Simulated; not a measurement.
**Ge2Rh: a trial structure relaxed**

Where does Ge2Rh go from the start given, AlB2 type (P6/mmm, No. 191)?

Method: DFT PBE, scalar-relativistic, plane waves, PAW.

## 1. The system as given

It takes space group P6/mmm (No. 191, hexagonal). Conventional cell: a = 3.646 Å, b = 3.646 Å, c = 3.936 Å, α = 90.00°, β = 90.00°, γ = 120.00°. Ge (site symmetry -6m2) has 3 Ge at 2.10 Å as nearest neighbours. Rh (site symmetry 6/mmm) is surrounded by 12 Ge at 2.88 Å.

Coordinates:

```cif
data_structure
_symmetry_space_group_name_H-M 'P 1'
_symmetry_Int_Tables_number 1
_cell_length_a 3.6455
_cell_length_b 3.6455
_cell_length_c 3.9362
_cell_angle_alpha 90.000
_cell_angle_beta 90.000
_cell_angle_gamma 120.000
_cell_volume 45.30
loop_
_atom_site_label
_atom_site_type_symbol
_atom_site_fract_x
_atom_site_fract_y
_atom_site_fract_z
_atom_site_occupancy
Ge1 Ge 0.33333 0.66667 0.50000 1
Ge2 Ge 0.66667 0.33333 0.50000 1
Rh1 Rh 0.00000 0.00000 0.00000 1
```

## 2. Probe: one point at the start

Contents of input.yaml:

```yaml
crystal:
  lattice:
    - [3.6455405435, 0.0, 0.0]
    - [-1.8227702717, 3.1571307212, 0.0]
    - [0.0, 0.0, 3.9362148725]
  atoms:
    - { symbol: Ge, position: [0.3333333333, 0.6666666667, 0.5] }
    - { symbol: Ge, position: [0.6666666667, 0.3333333333, 0.5] }
    - { symbol: Rh, position: [0.0, 0.0, 0.0] }
basis:
  ecutwfc: 420
kpoints:
  mp_grid: { grid: [6, 6, 4] }
hamiltonian:
  xc: pbe
scf:
  occupations: { method: gaussian, width: 0.1 }
  lower_state_search: "off"
output:
  forces: true
  stress: true
  eigenvalues: true
```

On the command line:

```sh
$ dft run input.yaml --threads 1 --pin off --max-ram 2560MiB --backend cpu --events-out ev --progress --plain --runs-dir out
```

Log, cut to the lines that bear on the results:

```text
[...]
SCF converged after 6 iterations
Free energy (F): -14989.114390 eV
[...]
E sigma→0 (E₀):  -14989.110266 eV
Entropy (-TS):   -0.008248 eV (-2.749 meV/atom)
Fermi energy:    16.555793 eV
[...]
--- Forces (eV/Å), atoms counted from 1 ---
  atom   1  Ge    -0.00000000    -0.00000000     0.00000000
  atom   2  Ge     0.00000000     0.00000000     0.00000000
  atom   3  Rh     0.00000000    -0.00000000     0.00000000
[...]
--- Stress (GPa, compression-positive) ---
       55.845835       0.000000       0.000000
        0.000000      55.845835       0.000000
        0.000000       0.000000       1.746722
  P = ⅓ Tr σ = 37.8128 GPa (378.128 kbar)
--- Band table (eV; the first three rows and the last of 21) ---
  k-point 0: bands = ["-61.0107", "-29.0440", "-28.9603", "-28.9603", "-9.3374", "-9.2349", "-9.2349", "-9.1462", "-9.1462", "-8.9034", "-8.9034", "-8.7635", "-8.7635", "-8.6960", "1.4734", "12.6446", "12.9479", "12.9479", "13.3440", "14.9514", "14.9514", "16.8820", "16.8820", "17.3854", [...]
[...]
```

Run time: 1.5 s. Hardware: 1 thread of Arm Neoverse V1, shared host; peak memory 0.3 GiB.

From the probe: pressure 37.8 GPa, largest force 0.00 eV/Å, gap on this mesh none (metal). With stress or forces this large, a rough relaxation on a coarse mesh goes ahead of the careful one.

## 3. Rough relaxation on the coarse mesh

Edit input.yaml of step 2 so:

```diff
@@ -22 +22,6 @@
   eigenvalues: true
+relax:
+  adjacent_minimum: "off"
+  f_tol: 0.04
+  max_steps: 70
+  cell: { stress_tol: 0.4 }
```

On the command line:

```sh
$ dft run input.yaml --threads 1 --pin off --max-ram 2560MiB --backend cpu --events-out ev --progress --plain --runs-dir out
```

Log:

```text
Warning: RAYON_NUM_THREADS=1 ignored (pool sized by the plan → 1); use --threads N
Engine: dft, aarch64-unknown-linux-gnu
Pseudopotentials: kind: paw
Pseudopotential: Ge, paw, valence charge 14, recommended cutoff 420 eV (normal), Ge.paw
Pseudopotential: Rh, paw, valence charge 17, recommended cutoff 420 eV (normal), Rh.paw
Functional definition: PBE
  parameter kappa = 0.804
  parameter beta = 0.06672455060314922
  exchange = pbe_x(kappa = kappa, mu = beta*pi^2/3)
  correlation = pbe_c(beta = beta)
Crystal: 3 atoms, lattice volume = 45.304 Å³
Basis set: ecut = 420 eV, 877 PW (Γ), exchange–correlation on 50×50×54 points (8 copies of the dense FFT grid, shifted against one another)
Bands: 27, of which v1, the nominal top of the filled ones, is band 23 counted from 1 (22 counted from 0)
Symmetry: 24 space group operations
Space group: P6/mmm (ITA 191), of the structure as read, at distance tolerance 3.6e-5 Å
k-points: 21 of 144
Non-local potential: Ge, projectors of the file, l = 0: 2, l = 1: 2, l = 2: 3, l = 3: 1
Non-local potential: Rh, projectors of the file, l = 0: 3, l = 1: 2, l = 2: 2, l = 3: 1
PAW form: soft (Blöchl's): semilocal exchange-correlation on the pseudo side does not see the compensation charge
PAW one-centre angular grid: Ge, 590 points (default); XC on 64 Gauss nodes
PAW one-centre angular grid: Rh, 590 points (default); XC on 64 Gauss nodes
Initial density: superposition of atomic densities (neutral atoms: chi_scale 0, normalization atom), corrected by the library's trained network
Initial wavefunctions: pseudopotential atomic-orbital guess
Functional: x = pbe(κ = 0.804, μ = 0.2195149727645171), c = pbe(β = 0.06672455060314922)
SCF iter   1: F=—  HF=-14989.118659 eV  |F-HF|=—  |Δ(HF+E_count)|=         —  Δρ=9.95e-3  dr2=3.38e-2  ethr=1.77e-3  ⟨swp⟩=5.1  Hψ=2118  notcnv=0
preconditioner: auto → Resta (q_TF=auto, 2.725 Å⁻¹)  ε∞=3.9  [insulator: Δε(μ)=0.159 eV  Ē_g=19.575 eV  σ=0.100 eV  W_gap=0.73  n_scr=20 (ndim 8)  ℏωp=33.6 eV  f_vac=0.000  D(μ)=1.53/eV (n_scr^D=8)  ε∞_Penn≈3.9]
SCF iter   2: F=—  HF=-14989.115146 eV  |F-HF|=—  |Δ(HF+E_count)|=   3.51e-3  Δρ=4.61e-3  dr2=5.40e-3  ethr=7.51e-5  ⟨swp⟩=1.3  Hψ=745  notcnv=0
SCF iter   3: F=—  HF=-14989.114378 eV  |F-HF|=—  |Δ(HF+E_count)|=   7.68e-4  Δρ=7.77e-4  dr2=1.53e-4  ethr=1.20e-5  ⟨swp⟩=2.0  Hψ=623  notcnv=0
SCF iter   4: F=—  HF=-14989.114373 eV  |F-HF|=—  |Δ(HF+E_count)|=   4.52e-6  Δρ=1.16e-4  dr2=4.49e-6  ethr=3.40e-7  ⟨swp⟩=2.8  Hψ=1026  notcnv=0
SCF iter   5: F=—  HF=-14989.114391 eV  |F-HF|=—  |Δ(HF+E_count)|=   1.76e-5  Δρ=3.99e-5  dr2=4.43e-7  ethr=9.97e-9  ⟨swp⟩=2.0  Hψ=911  notcnv=0
SCF iter   6: F=-14989.114390 eV  HF=-14989.114390 eV  |F-HF|=1.22e-8  |Δ(HF+E_count)|=   6.16e-7  Δρ=1.34e-5  dr2=6.40e-8  ethr=2.22e-10  ⟨swp⟩=5.4  Hψ=2360  notcnv=0
SCF 1 converged in 6 iterations: F = -14989.114390 eV  dr2 = 6.40e-8
relax step   1: F+E_penalty+E_count = -14989.11439020 eV  Δ(F+E_penalty+E_count) = +0.000e0 eV  max|allowed force component| = 1.126e-16 eV/Å  Δτ_max = 0.0000 Å  P = +37.813 GPa  Ω = 45.304 Å³  (6 SCF iters, dr2 threshold 1.00e-7 eV, accepted)
Crystal: 3 atoms, lattice volume = 49.785 Å³
Basis set: ecut = 420 eV, 961 PW (Γ), exchange–correlation on 50×50×54 points (8 copies of the dense FFT grid, shifted against one another)
Initial density: handed on by an earlier stage of this run
Initial wavefunctions: those handed on with the density
iter 1 solved again at ethr=2.86e-4 eV; its pass at ethr=3.10e-3 eV (dr2=1.28e-1 eV) is discarded
SCF iter   1: F=—  HF=-14990.260510 eV  |F-HF|=—  |Δ(HF+E_count)|=         —  Δρ=1.22e-2  dr2=1.30e-1  ethr=2.86e-4  ⟨swp⟩=1.0  Hψ=2851  notcnv=0
preconditioner: auto → Kerker (q_TF=auto, 2.683 Å⁻¹)  [metal: Δε(μ)=0.055 eV  Ē_g=18.884 eV  σ=0.100 eV  W_gap=0.30  n_scr=20 (ndim 8)  ℏωp=32.0 eV  f_vac=0.000  D(μ)=1.72/eV (n_scr^D=20)]
SCF iter   2: F=—  HF=-14990.248168 eV  |F-HF|=—  |Δ(HF+E_count)|=   1.23e-2  Δρ=7.04e-3  dr2=4.70e-2  ethr=2.86e-4  ⟨swp⟩=1.0  Hψ=567  notcnv=0
SCF iter   3: F=—  HF=-14990.239739 eV  |F-HF|=—  |Δ(HF+E_count)|=   8.43e-3  Δρ=1.72e-3  dr2=2.33e-3  ethr=1.05e-4  ⟨swp⟩=1.9  Hψ=628  notcnv=0
SCF iter   4: F=—  HF=-14990.239123 eV  |F-HF|=—  |Δ(HF+E_count)|=   6.16e-4  Δρ=6.49e-4  dr2=2.31e-4  ethr=5.18e-6  ⟨swp⟩=2.0  Hψ=1018  notcnv=0
SCF iter   5: F=—  HF=-14990.238938 eV  |F-HF|=—  |Δ(HF+E_count)|=   1.84e-4  Δρ=3.43e-4  dr2=6.81e-5  ethr=5.13e-7  ⟨swp⟩=2.1  Hψ=960  notcnv=0
SCF iter   6: F=—  HF=-14990.238922 eV  |F-HF|=—  |Δ(HF+E_count)|=   1.63e-5  Δρ=1.27e-4  dr2=1.17e-5  ethr=1.51e-7  ⟨swp⟩=2.1  Hψ=740  notcnv=0
SCF iter   7: F=—  HF=-14990.238921 eV  |F-HF|=—  |Δ(HF+E_count)|=   5.95e-7  Δρ=2.86e-5  dr2=5.84e-7  ethr=2.61e-8  ⟨swp⟩=1.9  Hψ=605  notcnv=0
SCF iter   8: F=-14990.238921 eV  HF=-14990.238921 eV  |F-HF|=3.59e-9  |Δ(HF+E_count)|=   6.50e-8  Δρ=7.02e-6  dr2=2.70e-8  ethr=6.67e-10  ⟨swp⟩=5.0  Hψ=1977  notcnv=0
SCF 2 converged in 8 iterations: F = -14990.238921 eV  dr2 = 2.70e-8
relax step   2: F+E_penalty+E_count = -14990.23892147 eV  Δ(F+E_penalty+E_count) = -1.125e0 eV  max|allowed force component| = 7.093e-17 eV/Å  Δτ_max = 0.0000 Å  P = +15.201 GPa  Ω = 49.785 Å³  energy of the carried Pulay correction = -1.778e-3 eV  (8 SCF iters, dr2 threshold 3.00e-7 eV, accepted)
Crystal: 3 atoms, lattice volume = 51.368 Å³
Basis set: ecut = 420 eV, 997 PW (Γ), exchange–correlation on 50×50×54 points (8 copies of the dense FFT grid, shifted against one another)
iter 1 solved again at ethr=4.80e-5 eV; its pass at ethr=3.10e-3 eV (dr2=2.16e-2 eV) is discarded
SCF iter   1: F=—  HF=-14990.867079 eV  |F-HF|=—  |Δ(HF+E_count)|=         —  Δρ=7.53e-3  dr2=2.17e-2  ethr=4.80e-5  ⟨swp⟩=1.3  Hψ=3249  notcnv=0
preconditioner: auto → Kerker (q_TF=auto, 2.669 Å⁻¹)  [metal: Δε(μ)=0.088 eV  Ē_g=18.591 eV  σ=0.100 eV  W_gap=0.43  n_scr=20 (ndim 8)  ℏωp=31.5 eV  f_vac=0.000  D(μ)=1.71/eV (n_scr^D=8)]
SCF iter   2: F=—  HF=-14990.866180 eV  |F-HF|=—  |Δ(HF+E_count)|=   9.00e-4  Δρ=4.75e-3  dr2=1.01e-2  ethr=4.80e-5  ⟨swp⟩=1.0  Hψ=567  notcnv=0
SCF iter   3: F=—  HF=-14990.864624 eV  |F-HF|=—  |Δ(HF+E_count)|=   1.56e-3  Δρ=6.44e-4  dr2=3.94e-4  ethr=2.24e-5  ⟨swp⟩=2.0  Hψ=655  notcnv=0
SCF iter   4: F=—  HF=-14990.864597 eV  |F-HF|=—  |Δ(HF+E_count)|=   2.72e-5  Δρ=2.32e-4  dr2=1.96e-5  ethr=8.76e-7  ⟨swp⟩=2.0  Hψ=924  notcnv=0
SCF iter   5: F=—  HF=-14990.864552 eV  |F-HF|=—  |Δ(HF+E_count)|=   4.46e-5  Δρ=1.22e-4  dr2=8.61e-6  ethr=4.36e-8  ⟨swp⟩=2.0  Hψ=868  notcnv=0
SCF iter   6: F=—  HF=-14990.864549 eV  |F-HF|=—  |Δ(HF+E_count)|=   2.49e-6  Δρ=4.06e-5  dr2=1.01e-6  ethr=1.91e-8  ⟨swp⟩=2.0  Hψ=852  notcnv=0
SCF iter   7: F=-14990.864549 eV  HF=-14990.864549 eV  |F-HF|=7.09e-9  |Δ(HF+E_count)|=   3.72e-8  Δρ=8.31e-6  dr2=3.16e-8  ethr=6.67e-10  ⟨swp⟩=5.2  Hψ=2415  notcnv=0
SCF 3 converged in 7 iterations: F = -14990.864549 eV  dr2 = 3.16e-8
relax step   3: F+E_penalty+E_count = -14990.86454936 eV  Δ(F+E_penalty+E_count) = -6.256e-1 eV  max|allowed force component| = 5.860e-17 eV/Å  Δτ_max = 0.0000 Å  P = +5.929 GPa  Ω = 51.368 Å³  energy of the carried Pulay correction = -2.358e-3 eV  (7 SCF iters, dr2 threshold 3.00e-7 eV, accepted)
[... from here on, the SCF cycles and remarks between the steps are left out ...]
relax step   4: F+E_penalty+E_count = -14991.21972894 eV  Δ(F+E_penalty+E_count) = -3.552e-1 eV  max|allowed force component| = 4.780e-17 eV/Å  Δτ_max = 0.0000 Å  P = +2.196 GPa  Ω = 51.440 Å³  energy of the carried Pulay correction = -2.376e-3 eV  (7 SCF iters, dr2 threshold 3.00e-7 eV, accepted)
relax step   5: F+E_penalty+E_count = -14991.49463949 eV  Δ(F+E_penalty+E_count) = -2.749e-1 eV  max|allowed force component| = 7.093e-17 eV/Å  Δτ_max = 0.0000 Å  P = +0.259 GPa  Ω = 50.660 Å³  energy of the carried Pulay correction = -2.080e-3 eV  (7 SCF iters, dr2 threshold 3.00e-7 eV, accepted)
relax step   6: F+E_penalty+E_count = -14991.71264432 eV  Δ(F+E_penalty+E_count) = -2.180e-1 eV  max|allowed force component| = 1.850e-17 eV/Å  Δτ_max = 0.0000 Å  P = +1.029 GPa  Ω = 49.240 Å³  energy of the carried Pulay correction = -1.536e-3 eV  (7 SCF iters, dr2 threshold 3.00e-7 eV, accepted)
relax step   7: F+E_penalty+E_count = -14991.88792054 eV  Δ(F+E_penalty+E_count) = -1.753e-1 eV  max|allowed force component| = 2.035e-16 eV/Å  Δτ_max = 0.0000 Å  P = +0.675 GPa  Ω = 47.881 Å³  energy of the carried Pulay correction = -9.997e-4 eV  (6 SCF iters, dr2 threshold 3.00e-7 eV, accepted)
relax step   8: F+E_penalty+E_count = -14991.92536794 eV  Δ(F+E_penalty+E_count) = -3.745e-2 eV  max|allowed force component| = 2.097e-16 eV/Å  Δτ_max = 0.0000 Å  P = +0.407 GPa  Ω = 46.755 Å³  energy of the carried Pulay correction = -5.444e-4 eV  (6 SCF iters, dr2 threshold 3.00e-7 eV, accepted)
relax step   9: F+E_penalty+E_count = -14991.92559526 eV  Δ(F+E_penalty+E_count) = -2.273e-4 eV  max|allowed force component| = 1.419e-16 eV/Å  Δτ_max = 0.0000 Å  P = +0.119 GPa  Ω = 46.949 Å³  energy of the carried Pulay correction = -6.232e-4 eV  (6 SCF iters, dr2 threshold 3.00e-7 eV, accepted)
relax step  10: F+E_penalty+E_count = -14992.07436143 eV  Δ(F+E_penalty+E_count) = -1.488e-1 eV  max|allowed force component| = 2.035e-16 eV/Å  Δτ_max = 0.0000 Å  P = +4.954 GPa  Ω = 46.949 Å³  stress off target by 7.34e0 GPa  SCF on the basis re-selected at this cell (its energy is not comparable with the rows above)  (7 SCF iters)
relax step  11: F+E_penalty+E_count = -14992.12922377 eV  Δ(F+E_penalty+E_count) = -5.486e-2 eV  max|allowed force component| = 5.551e-17 eV/Å  Δτ_max = 0.0000 Å  P = -0.450 GPa  Ω = 48.773 Å³  energy of the carried Pulay correction = -7.833e-4 eV  (6 SCF iters, dr2 threshold 3.00e-7 eV, accepted)
relax step  12: F+E_penalty+E_count = -14992.14758053 eV  Δ(F+E_penalty+E_count) = -1.836e-2 eV  max|allowed force component| = 1.542e-16 eV/Å  Δτ_max = 0.0000 Å  P = +0.397 GPa  Ω = 48.444 Å³  energy of the carried Pulay correction = -5.773e-4 eV  (6 SCF iters, dr2 threshold 3.00e-7 eV, accepted)
relax step  13: F+E_penalty+E_count = -14992.16383785 eV  Δ(F+E_penalty+E_count) = -1.626e-2 eV  max|allowed force component| = 2.961e-16 eV/Å  Δτ_max = 0.0000 Å  P = +0.846 GPa  Ω = 48.379 Å³  energy of the carried Pulay correction = -5.118e-4 eV  (6 SCF iters, dr2 threshold 3.00e-7 eV, accepted)
relax step  14: F+E_penalty+E_count = -14992.16430955 eV  Δ(F+E_penalty+E_count) = -4.717e-4 eV  max|allowed force component| = 1.295e-16 eV/Å  Δτ_max = 0.0000 Å  P = +0.175 GPa  Ω = 48.713 Å³  energy of the carried Pulay correction = -6.761e-4 eV  (6 SCF iters, dr2 threshold 3.00e-7 eV, accepted)
relax step  15: F+E_penalty+E_count = -14992.16486588 eV  Δ(F+E_penalty+E_count) = -5.563e-4 eV  max|allowed force component| = 1.912e-16 eV/Å  Δτ_max = 0.0000 Å  P = -0.191 GPa  Ω = 48.819 Å³  energy of the carried Pulay correction = -7.410e-4 eV  (6 SCF iters, dr2 threshold 3.00e-7 eV, accepted)
Basis set: ecut = 420 eV, 939 PW (Γ), exchange–correlation on 64×64×36 points (8 copies of the dense FFT grid, shifted against one another)
iter 1 solved again at ethr=1.06e-7 eV; its pass at ethr=3.10e-3 eV (dr2=4.76e-5 eV) is discarded
SCF iter   1: F=—  HF=-14992.161174 eV  |F-HF|=—  |Δ(HF+E_count)|=         —  Δρ=1.81e-3  dr2=3.56e-5  ethr=1.06e-7  ⟨swp⟩=3.0  Hψ=3427  notcnv=0
preconditioner: auto → none  [metal: Δε(μ)=0.056 eV  Ē_g=18.592 eV  σ=0.100 eV  W_gap=0.30  n_scr=8 (ndim 8)  ℏωp=32.3 eV  f_vac=0.000  D(μ)=2.50/eV (n_scr^D=26)]
SCF iter   2: F=—  HF=-14992.164674 eV  |F-HF|=—  |Δ(HF+E_count)|=   3.50e-3  Δρ=9.04e-4  dr2=8.91e-6  ethr=7.92e-8  ⟨swp⟩=1.0  Hψ=567  notcnv=0
SCF iter   3: F=—  HF=-14992.165797 eV  |F-HF|=—  |Δ(HF+E_count)|=   1.12e-3  Δρ=5.63e-5  dr2=5.21e-7  ethr=1.98e-8  ⟨swp⟩=2.0  Hψ=954  notcnv=0
SCF iter   4: F=—  HF=-14992.165808 eV  |F-HF|=—  |Δ(HF+E_count)|=   1.10e-5  Δρ=4.63e-6  dr2=9.60e-9  ethr=1.16e-9  ⟨swp⟩=2.0  Hψ=959  notcnv=0
iter 5 did not close the SCF: its close was put off for the readings that it lacked (scf_convergence_deferred on its scf_iter line)
SCF iter   5: F=-14992.165808 eV  HF=-14992.165808 eV  |F-HF|=1.38e-10  |Δ(HF+E_count)|=   2.36e-9  Δρ=1.06e-6  dr2=4.16e-10  ethr=2.13e-11  ⟨swp⟩=2.0  Hψ=1022  notcnv=0
SCF iter   6: F=-14992.165808 eV  HF=-14992.165808 eV  |F-HF|=1.82e-11  |Δ(HF+E_count)|=  6.73e-11  Δρ=3.41e-7  dr2=4.05e-11  ethr=1.00e-12  ⟨swp⟩=2.0  Hψ=1949  notcnv=0
SCF 16 converged in 6 iterations: F = -14992.165808 eV  dr2 = 4.05e-11
relax step  16: F+E_penalty+E_count = -14992.16580844 eV  Δ(F+E_penalty+E_count) = -9.426e-4 eV  max|allowed force component| = 1.542e-16 eV/Å  Δτ_max = 0.0000 Å  P = -0.192 GPa  Ω = 48.819 Å³  stress off target by 3.43e-1 GPa  SCF on the basis re-selected at this cell (its energy is not comparable with the rows above)  (6 SCF iters)
basis re-selected at this cell: Δ(F+E_penalty+E_count) = -9.426e-4 eV, ΔP = -0.001 GPa vs the last step (what re-selecting the basis moved, of the pressure what is left beyond the Pulay correction that the steps carried, after the strain that the cell walked since its last selection, with what the two solves' SCF thresholds leave and, on support functions, any second-order correction that the steps lacked; it is no measure of the basis error at this ecutwfc). The dense FFT grid was sized anew with the basis: this SCF ran on 32×32×18 points, the steps before it on 30×30×20, so part of this shift can come from that change (see relax.cell in the input reference). This SCF's stress stands 3.43e-1 GPa from its target on what of the cell is left free (relax.cell.stress_tol is 4.00e-1 GPa) and its largest allowed force component is 1.54e-16 eV/Å (relax.f_tol is 4.00e-2 eV/Å): within both
SCF converged after 6 iterations
Free energy (F): -14992.165808 eV
Harris-Foulkes:  -14992.165808 eV  (|F-HF|=1.82e-11)
Internal energy: -14992.153311 eV  (E = F + TS)
E sigma→0 (E₀):  -14992.159560 eV
Entropy (-TS):   -0.012498 eV (-4.166 meV/atom)
Fermi energy:    15.128782 eV
--- Per-component energies (eV) ---
  E_band       = -319.201757
  E_kinetic    = 798.022188
  E_local      = -5846.757898  (includes V_loc(G=0)·N_el)
  E_nonlocal   = 1191.863786
  E_hartree    = 2419.044923
  E_xc         = -373.249787
  E_vxc        = -407.923936  (∫ρ·V_xc dr)
  E_paw        = -7624.659606  (= ΣΔE_a)
  E_vpaw       = -892.496966  (= ΣTr[D̂ρ^β])
  E_aug_tail   = 0.001530  (compensation charges beyond the density's cutoff)
  E_ewald      = -5556.418447
  E_smearing   = -0.012498  (= −TS)
  E_closure    = 0.000000  (closes the sum)
  Σ components = -14992.165808   (vs F -14992.165808, Δ=0.00e0)
--- Forces (eV/Å), atoms counted from 1 ---
  atom   1  Ge    -0.00000000    -0.00000000    -0.00000000
  atom   2  Ge     0.00000000     0.00000000     0.00000000
  atom   3  Rh     0.00000000     0.00000000    -0.00000000
  max |Σ_I F_I| component: 3.70e-17 eV/Å
--- Stress (GPa, compression-positive) ---
       -0.115880      -0.000000       0.000000
       -0.000000      -0.115880      -0.000000
        0.000000      -0.000000      -0.343279
  P = ⅓ Tr σ = -0.1917 GPa (-1.917 kbar)
--- Band table (eV; the first three rows and the last of 21) ---
  k-point 0: bands = ["-62.7749", "-30.7020", "-30.7020", "-30.5214", "-10.0408", "-9.9460", "-9.9107", "-9.9107", "-9.8418", "-9.8418", "-9.8375", "-9.8375", "-9.7898", "-9.7898", "1.8277", "8.7472", "9.9324", "9.9324", "11.2229", "14.5359", "14.5359", "14.7411", "14.7411", "16.0159", "16.0159", "18.3120", "21.5852"]
  k-point 1: bands = ["-62.7548", "-30.7282", "-30.6806", "-30.6806", "-9.9334", "-9.9068", "-9.9068", "-9.8893", "-9.8893", "-9.8352", "-9.8352", "-9.8264", "-9.8252", "-9.8252", "3.1168", "9.9915", "11.0309", "11.0309", "12.3172", "12.4344", "12.4344", "15.3751", "15.7791", "15.7791", "17.5053", "17.5053", "19.1260"]
  k-point 2: bands = ["-62.7346", "-30.9303", "-30.6592", "-30.6592", "-9.9395", "-9.9395", "-9.8997", "-9.8997", "-9.8645", "-9.8645", "-9.8287", "-9.8287", "-9.8268", "-9.7063", "6.0206", "8.4212", "11.4901", "11.4901", "13.1655", "13.1655", "13.5047", "14.2337", "14.5205", "14.5205", "16.2792", "21.3762", "21.6022"]
  k-point 20: bands = ["-62.7346", "-30.9301", "-30.6597", "-30.6597", "-9.9665", "-9.9507", "-9.9022", "-9.9022", "-9.8918", "-9.8918", "-9.8546", "-9.7562", "-9.7367", "-9.7367", "7.6203", "7.6203", "10.6022", "10.6022", "12.1887", "13.3215", "13.3215", "13.7984", "14.2324", "14.2324", "19.1830", "20.2023", "20.2023"]
--- Relaxed structure (14 steps of the walk, 14 accepted, 2 SCFs on fresh bases) ---
  F+E_penalty+E_count = -14992.16580844 eV   max|allowed force component| = 1.542e-16 eV/Å   (the final SCF, on the basis selected at the relaxed cell)
  cell:  # Å, volume = 48.8186 Å³
    - [4.586810770086985, -3.632090129653263e-11, 0.0]
    - [-2.2934053850120373, 3.972294649265554, 0.0]
    - [0.0, 0.0, 2.679371783635555]
  atoms:
    - { symbol: Ge, position: [0.33333333333333326, 0.6666666666666665, 0.5000000000000001] }
    - { symbol: Ge, position: [0.6666666666666665, 0.3333333333333332, 0.5000000000000001] }
    - { symbol: Rh, position: [-3.989452026234589e-34, 4.151561778363059e-35, 0.0] }
```

Wall time 29 s (1 thread of Arm Neoverse V1, shared host); peak memory 0.33 GiB.

Relaxation path:

| step | E - E(step 1) (eV/cell) | largest force component (eV/Å) | pressure (GPa) | volume (Å³) |
| --- | --- | --- | --- | --- |
| 1 | 0.0000 | 0.0000 | 37.81 | 45.30 |
| 2 | -1.1245 | 0.0000 | 15.20 | 49.78 |
| 3 | -1.7502 | 0.0000 | 5.93 | 51.37 |
| 4 | -2.1053 | 0.0000 | 2.20 | 51.44 |
| 5 | -2.3802 | 0.0000 | 0.26 | 50.66 |
| 6 | -2.5983 | 0.0000 | 1.03 | 49.24 |
| 7 | -2.7735 | 0.0000 | 0.68 | 47.88 |
| 8 | -2.8110 | 0.0000 | 0.41 | 46.76 |
| 9 | -2.8112 | 0.0000 | 0.12 | 46.95 |
| 10 | -2.9600 | 0.0000 | 4.95 | 46.95 |
| 11 | -3.0148 | 0.0000 | -0.45 | 48.77 |
| 12 | -3.0332 | 0.0000 | 0.40 | 48.44 |
| 13 | -3.0494 | 0.0000 | 0.85 | 48.38 |
| 14 | -3.0499 | 0.0000 | 0.18 | 48.71 |
| 15 | -3.0505 | 0.0000 | -0.19 | 48.82 |
| 16 | -3.0514 | 0.0000 | -0.19 | 48.82 |

Step 1 is the start. Steps 10, 16 each repeat the geometry before them on a plane-wave basis chosen anew, so the energy can jump there without any move.

|  | before | after | change |
| --- | --- | --- | --- |
| a (Å) | 3.646 | 4.587 | +25.8 % |
| b (Å) | 3.646 | 4.587 | +25.8 % |
| c (Å) | 3.936 | 2.679 | -31.9 % |
| volume (Å³/atom) | 15.10 | 16.27 | +7.8 % |
| shortest distance (Å) | 2.105 | 2.648 | +25.8 % |
| space group (0.01 Å) | P6/mmm | P6/mmm | same |

The run keeps the 24 symmetry operations of the start, so it could not have lowered the symmetry.

(Continued in part 2 of 3.)
